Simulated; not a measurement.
# Mo (Mo (111), 1 layers): how the settings move a single-point run

Question: which choices in the input matter for Mo (Mo (111), 1 layers)?

Program: an electronic-structure code. Level of theory: reference: DFT, PBE, norm-conserving pseudopotentials, the program's default files, scalar-relativistic. These are calculated values, not measurements.

### 1 The system as given

The structure is hexagonal, space group P6/mmm (No. 191). The conventional cell has a = 4.470 Å, b = 4.470 Å, c = 16.000 Å, α = 90.00°, β = 90.00°, γ = 120.00°. Around Mo (site symmetry 6/mmm) lie 6 Mo at 4.47 Å.

Coordinates:

```
CELL_PARAMETERS angstrom
4.47010 0.00000 0.00000
-2.23505 3.87122 0.00000
0.00000 0.00000 16.00000
ATOMIC_POSITIONS crystal
Mo 0.00000 0.00000 0.50000
```

### 2 Baseline

Contents of input.yaml:

```yaml
crystal:
  lattice:
    - [4.4701026544, 0.0, 0.0]
    - [-2.2350513272, 3.8712224563, 0.0]
    - [0.0, 0.0, 16.0]
  atoms:
    - { symbol: Mo, position: [0.0, 0.0, 0.5] }
kpoints:
  mp_grid: { grid: [10, 10, 1] }
scf:
  occupations: { method: fermi_dirac, width: 0.1 }
hamiltonian:
  xc: pbe
  pseudopotentials: { kind: nc }
output:
  forces: true
  stress: true
  eigenvalues: true
efield:
  axis: 3
  amplitude: 0
  dipole_correction: true
```

Run with:

```console
$ dft run input.yaml --threads 1 --pin off --max-ram 3584MiB --backend cpu --events-out ev --progress --plain --runs-dir out
```

From the output:

```text
[...]
Basis set: ecut = 1088.45545 eV, 22467 PW (Γ), exchange–correlation on 100×100×360 points (8 copies of the dense FFT grid, shifted against one another)
[...]
k-points: 14 of 100
[...]
SCF iter   1: F=—  HF=-1903.395724 eV  |F-HF|=—  |Δ(HF+E_count)|=         —  Δρ=1.39e-2  dr2=1.16e0  ethr=3.10e-3  p=0.000 e·Å  D=3.03e-14 V/Å  ΔV_dip=-0.00 eV  dr2_dipole=1.29e-11  V_vac-E_F(+/−)=3.83/3.83 eV  ⟨swp⟩=5.4  Hψ=889  notcnv=0
[...]
preconditioner: auto → LDOS  [metal: Δε(μ)=0.013 eV  Ē_g=1.190 eV  σ=0.100 eV  W_gap=0.03  n_scr=14 (ndim 8)  ℏωp=5.5 eV  f_vac=0.689  D(μ)=14.26/eV (n_scr^D=134)  β→1.0]
SCF iter   2: F=—  HF=-1903.206061 eV  |F-HF|=—  |Δ(HF+E_count)|=   1.90e-1  Δρ=7.20e-3  dr2=1.90e-1  ethr=3.10e-3  p=0.000 e·Å  D=2.58e-6 V/Å  ΔV_dip=-0.00 eV  dr2_dipole=8.96e-11  V_vac-E_F(+/−)=4.02/4.02 eV  ⟨swp⟩=2.9  Hψ=368  notcnv=0
[...]
SCF iter   8: F=—  HF=-1903.207149 eV  |F-HF|=—  |Δ(HF+E_count)|=   8.38e-7  Δρ=1.04e-5  dr2=2.69e-7  ethr=9.90e-8  p=0.000 e·Å  D=6.40e-8 V/Å  ΔV_dip=-0.00 eV  dr2_dipole=8.42e-15  V_vac-E_F(+/−)=4.40/4.40 eV  ⟨swp⟩=1.6  Hψ=185  notcnv=0
SCF iter   9: F=-1903.207149 eV  HF=-1903.207149 eV  |F-HF|=2.10e-9  |Δ(HF+E_count)|=   1.46e-8  Δρ=2.17e-6  dr2=9.42e-9  ethr=7.14e-10  p=0.000 e·Å  D=2.20e-8 V/Å  ΔV_dip=-0.00 eV  dr2_dipole=7.07e-16  V_vac-E_F(+/−)=4.40/4.40 eV  ⟨swp⟩=6.4  Hψ=847  notcnv=0
[...]
SCF converged after 9 iterations
Free energy (F): -1903.207149 eV
[...]
E sigma→0 (E₀):  -1902.960497 eV
[...]
Fermi energy:    -2.798700 eV
Dipole field:    D = -0.000000 V/Å  (p = -0.000000 e·Å, saw-weighted, corrected)
[...]
  P = ⅓ Tr σ = -1.4918 GPa (-14.918 kbar)
[...]
```

Run time: 13 s. Hardware: 1 thread of Intel Xeon Platinum 8488C (Sapphire Rapids), shared host; peak memory 0.71 GiB.

### 3 Variant: eigensolver.kind davidson, pseudopotentials.accuracy standard, basis.precision f64

input.yaml: that of step 2 with these lines changed.

```diff
@@ -11,5 +11,6 @@
   occupations: { method: fermi_dirac, width: 0.1 }
+  eigensolver: { kind: davidson }
 hamiltonian:
   xc: pbe
-  pseudopotentials: { kind: nc }
+  pseudopotentials: { kind: nc, accuracy: standard }
 output:
@@ -22 +23,3 @@
   dipole_correction: true
+basis:
+  precision: f64
```

Run with:

```console
$ dft run input.yaml --threads 1 --pin off --max-ram 3584MiB --backend cpu --events-out ev --progress --plain --runs-dir out
```

What it wrote:

```text
Engine: dft
Pseudopotentials: kind: nc
Pseudopotential: Mo, nc, valence charge 14, recommended cutoff 1088.45545 eV (normal), Mo.nc.paw (PseudoDojo's, or run here from an input of PseudoDojo's; its table is named by hamiltonian.pseudopotentials.accuracy)
Functional definition: PBE
  parameter kappa = 0.804
  parameter beta = 0.06672455060314922
  exchange = pbe_x(kappa = kappa, mu = beta*pi^2/3)
  correlation = pbe_c(beta = beta)
Crystal: 1 atoms, lattice volume = 276.876 Å³
Basis set: ecut = 1088.45545 eV, 22467 PW (Γ), exchange–correlation on 100×100×360 points (8 copies of the dense FFT grid, shifted against one another)
Bands: 11, of which v1, the nominal top of the filled ones, is band 7 counted from 1 (6 counted from 0)
Symmetry: 12 space group operations
k-points: 14 of 100
Non-local potential: Mo, projectors of the file, l = 0: 2, l = 1: 2, l = 2: 2
Initial density: superposition of atomic densities (neutral atoms: chi_scale 0, normalization atom)
Initial wavefunctions: pseudopotential atomic-orbital guess
Functional: x = pbe(κ = 0.804, μ = 0.2195149727645171), c = pbe(β = 0.06672455060314922)
iter 1 solved again at ethr=6.27e-3 eV; its pass at ethr=1.00e-1 eV (dr2=8.78e-1 eV) is discarded
SCF iter   1: F=—  HF=-1903.932452 eV  |F-HF|=—  |Δ(HF+E_count)|=         —  Δρ=1.37e-2  dr2=1.12e0  ethr=6.27e-3  p=0.000 e·Å  D=3.10e-14 V/Å  ΔV_dip=-0.00 eV  dr2_dipole=1.70e-10  V_vac-E_F(+/−)=3.83/3.83 eV  ⟨swp⟩=3.6  Hψ=753  notcnv=0
efield: sawtooth ramp at fractional position 0.9500 (placed from the atoms, in the widest stretch of the axis that holds none; the zero of the levels goes with the place), width 0.1000; the density the first Hamiltonian is built on has a dipole p = 0.000 e·Å; the dipole correction subtracts the counter field D = 3.10e-14 V/Å, which shifts the + side's vacuum level by -0.00 eV against the − side's; the planar-averaged density in the ramp window peaks in size at 2.9e-8 e/Å³
eigensolver tolerance schedule calibrated: the retry pair's looser diagonalisation under-reported the residual by θ = 0.22 (0.18/decade); ethr = c·dr2/N_el runs at the constant in force after the calibration composes with the one it found (an armed cap, an earlier calibration), c = 3.1e-2
preconditioner: auto → LDOS  [metal: Δε(μ)=0.013 eV  Ē_g=1.192 eV  σ=0.100 eV  W_gap=0.03  n_scr=14 (ndim 8)  ℏωp=5.5 eV  f_vac=0.689  D(μ)=14.26/eV (n_scr^D=134)  β→1.0]
SCF iter   2: F=—  HF=-1903.744773 eV  |F-HF|=—  |Δ(HF+E_count)|=   1.88e-1  Δρ=7.37e-3  dr2=2.07e-1  ethr=2.47e-3  p=0.000 e·Å  D=1.64e-7 V/Å  ΔV_dip=-0.00 eV  dr2_dipole=5.82e-10  V_vac-E_F(+/−)=4.01/4.01 eV  ⟨swp⟩=3.1  Hψ=390  notcnv=0
SCF iter   3: F=—  HF=-1903.808664 eV  |F-HF|=—  |Δ(HF+E_count)|=   6.39e-2  Δρ=1.58e-2  dr2=5.42e-1  ethr=4.55e-4  p=0.000 e·Å  D=1.17e-6 V/Å  ΔV_dip=-0.00 eV  dr2_dipole=2.35e-11  V_vac-E_F(+/−)=4.26/4.26 eV  ⟨swp⟩=3.5  Hψ=429  notcnv=0  recentre
iter 4 solved again at ethr=1.10e-5 eV; its pass at ethr=4.55e-4 eV (dr2=5.01e-3 eV) is discarded
SCF iter   4: F=—  HF=-1903.740681 eV  |F-HF|=—  |Δ(HF+E_count)|=   6.80e-2  Δρ=9.58e-4  dr2=4.79e-3  ethr=1.10e-5  p=0.000 e·Å  D=9.70e-7 V/Å  ΔV_dip=-0.00 eV  dr2_dipole=5.94e-11  V_vac-E_F(+/−)=4.25/4.25 eV  ⟨swp⟩=3.6  Hψ=652  notcnv=0
SCF iter   5: F=—  HF=-1903.743125 eV  |F-HF|=—  |Δ(HF+E_count)|=   2.44e-3  Δρ=3.70e-4  dr2=2.58e-4  ethr=1.05e-5  p=-0.000 e·Å  D=-7.97e-7 V/Å  ΔV_dip=0.00 eV  dr2_dipole=5.32e-12  V_vac-E_F(+/−)=4.37/4.37 eV  ⟨swp⟩=3.2  Hψ=406  notcnv=0
SCF iter   6: F=—  HF=-1903.743183 eV  |F-HF|=—  |Δ(HF+E_count)|=   5.85e-5  Δρ=8.07e-5  dr2=6.23e-5  ethr=5.68e-7  p=-0.000 e·Å  D=-2.55e-7 V/Å  ΔV_dip=0.00 eV  dr2_dipole=5.02e-13  V_vac-E_F(+/−)=4.39/4.39 eV  ⟨swp⟩=3.1  Hψ=338  notcnv=0
SCF iter   7: F=—  HF=-1903.743194 eV  |F-HF|=—  |Δ(HF+E_count)|=   1.11e-5  Δρ=4.50e-5  dr2=4.17e-6  ethr=1.37e-7  p=0.000 e·Å  D=1.36e-7 V/Å  ΔV_dip=-0.00 eV  dr2_dipole=1.13e-13  V_vac-E_F(+/−)=4.40/4.40 eV  ⟨swp⟩=3.3  Hψ=359  notcnv=0
SCF iter   8: F=-1903.743195 eV  HF=-1903.743195 eV  |F-HF|=4.30e-9  |Δ(HF+E_count)|=   3.48e-7  Δρ=6.08e-6  dr2=5.96e-8  ethr=9.18e-9  p=0.000 e·Å  D=4.66e-8 V/Å  ΔV_dip=-0.00 eV  dr2_dipole=2.92e-15  V_vac-E_F(+/−)=4.40/4.40 eV  ⟨swp⟩=3.4  Hψ=350  notcnv=0
SCF 1 converged in 8 iterations: F = -1903.743195 eV  dr2 = 5.96e-8
  Residual-converged pass: ⟨swp⟩=4.9  Hψ=539  notcnv=0  max |occ|·‖R‖ = 6.1e-6 eV (tolerance 6.7e-6 eV)  dr2=6.98e-8  max |Δocc| = 9.1e-9
SCF converged after 8 iterations
Free energy (F): -1903.743195 eV
Harris-Foulkes:  -1903.743195 eV  (|F-HF|=4.30e-9)
Internal energy: -1903.249800 eV  (E = F + TS)
E sigma→0 (E₀):  -1903.496498 eV
Entropy (-TS):   -0.493394 eV (-493.394 meV/atom)
Fermi energy:    -2.799906 eV
Dipole field:    D = -0.000000 V/Å  (p = -0.000000 e·Å, saw-weighted, corrected)
Work function:   Φ+ = 4.4048 eV   Φ− = 4.4048 eV
Levels:          The Fermi level and band energies are counted from a zero that moves with the ramp; work functions are not
--- Per-component energies (eV) ---
  E_band       = -372.570050
  E_kinetic    = 608.719554
  E_local      = -4078.998980  (includes V_loc(G=0)·N_el)
  E_nonlocal   = 229.439087
  E_hartree    = 1574.567850
  E_xc         = -273.189794
  E_vxc        = -280.854679  (∫ρ·V_xc dr)
  E_efield     = 0.000000  (sawtooth field / dipole correction)
  E_vefield    = 0.000000  (∫n·V_field dr)
  E_ewald      = 36.212483
  E_smearing   = -0.493394  (= −TS)
  E_closure    = -0.000000  (closes the sum)
  Σ components = -1903.743195   (vs F -1903.743195, Δ=0.00e0)
--- Forces (eV/Å), atoms counted from 1 ---
  atom   1  Mo    -0.00000000     0.00000000    -0.00000002
  max |Σ_I F_I| component: 1.58e-8 eV/Å
--- Stress (GPa, compression-positive) ---
       -2.237551      -0.000000       0.000000
        0.000000      -2.237551      -0.000000
       -0.000000      -0.000000      -0.000076
  P = ⅓ Tr σ = -1.4917 GPa (-14.917 kbar)
--- Band table (eV; the first three rows and the last of 14) ---
  k-point 0: bands = ["-63.7171", "-37.8109", "-37.7939", "-37.7939", "-4.4060", "-2.9025", "-2.8545", "-2.8545", "-2.5963", "-2.5963", "-0.7651"]
  k-point 1: bands = ["-63.7171", "-37.8108", "-37.7943", "-37.7940", "-4.2918", "-2.8899", "-2.8773", "-2.8124", "-2.6521", "-2.6040", "-0.6210"]
  k-point 2: bands = ["-63.7170", "-37.8107", "-37.7954", "-37.7943", "-3.9663", "-2.9205", "-2.8525", "-2.7753", "-2.6974", "-2.6240", "-0.2340"]
  k-point 13: bands = ["-63.7169", "-37.8104", "-37.7973", "-37.7966", "-2.9474", "-2.9149", "-2.8301", "-2.8247", "-2.7460", "-1.3559", "0.0882"]
```

It took 17 s on 1 thread of Intel Xeon Platinum 8488C (Sapphire Rapids), shared host; peak memory 0.75 GiB.

Total energies don't compare across a change of potentials; pressure, gap, moments and forces, where computed, barely move. The two sets of potentials agree on what can be compared.

### 4 Comparison

| run | ending | energy change | gap (eV) | force (eV/Å) | cycles | time |
| --- | --- | --- | --- | --- | --- | --- |
| reference | converged | - | 0.00 | 0.00 | 9 | 13 s |
| 1: eigensolver.kind davidson, pseudopotentials.accuracy standard, basis.precision f64 | converged | not comparable | 0.00 | 0.00 | 8 | 17 s |

Residual by cycle in the longest SCF loop of each run; runs are numbered as in the table. The quantity is the density residual dr2, in eV.

| cycle | reference | run 1 |
| --- | --- | --- |
| 1 | 1.16 | 1.12 |
| 2 | 0.19 | 0.207 |
| 3 | 0.503 | 0.542 |
| 4 | 0.00589 | 0.00479 |
| 5 | 6.5e-4 | 2.6e-4 |
| 6 | 6.8e-5 | 6.2e-5 |
| 7 | 1.4e-5 | 4.2e-6 |
| 8 | 2.7e-7 | 6.0e-8 |
| 9 | 9.4e-9 | - |

A change of potentials puts the total energy on another scale; pressure, gap, moments and forces, where computed, barely move. The two sets of potentials agree on what can be compared.
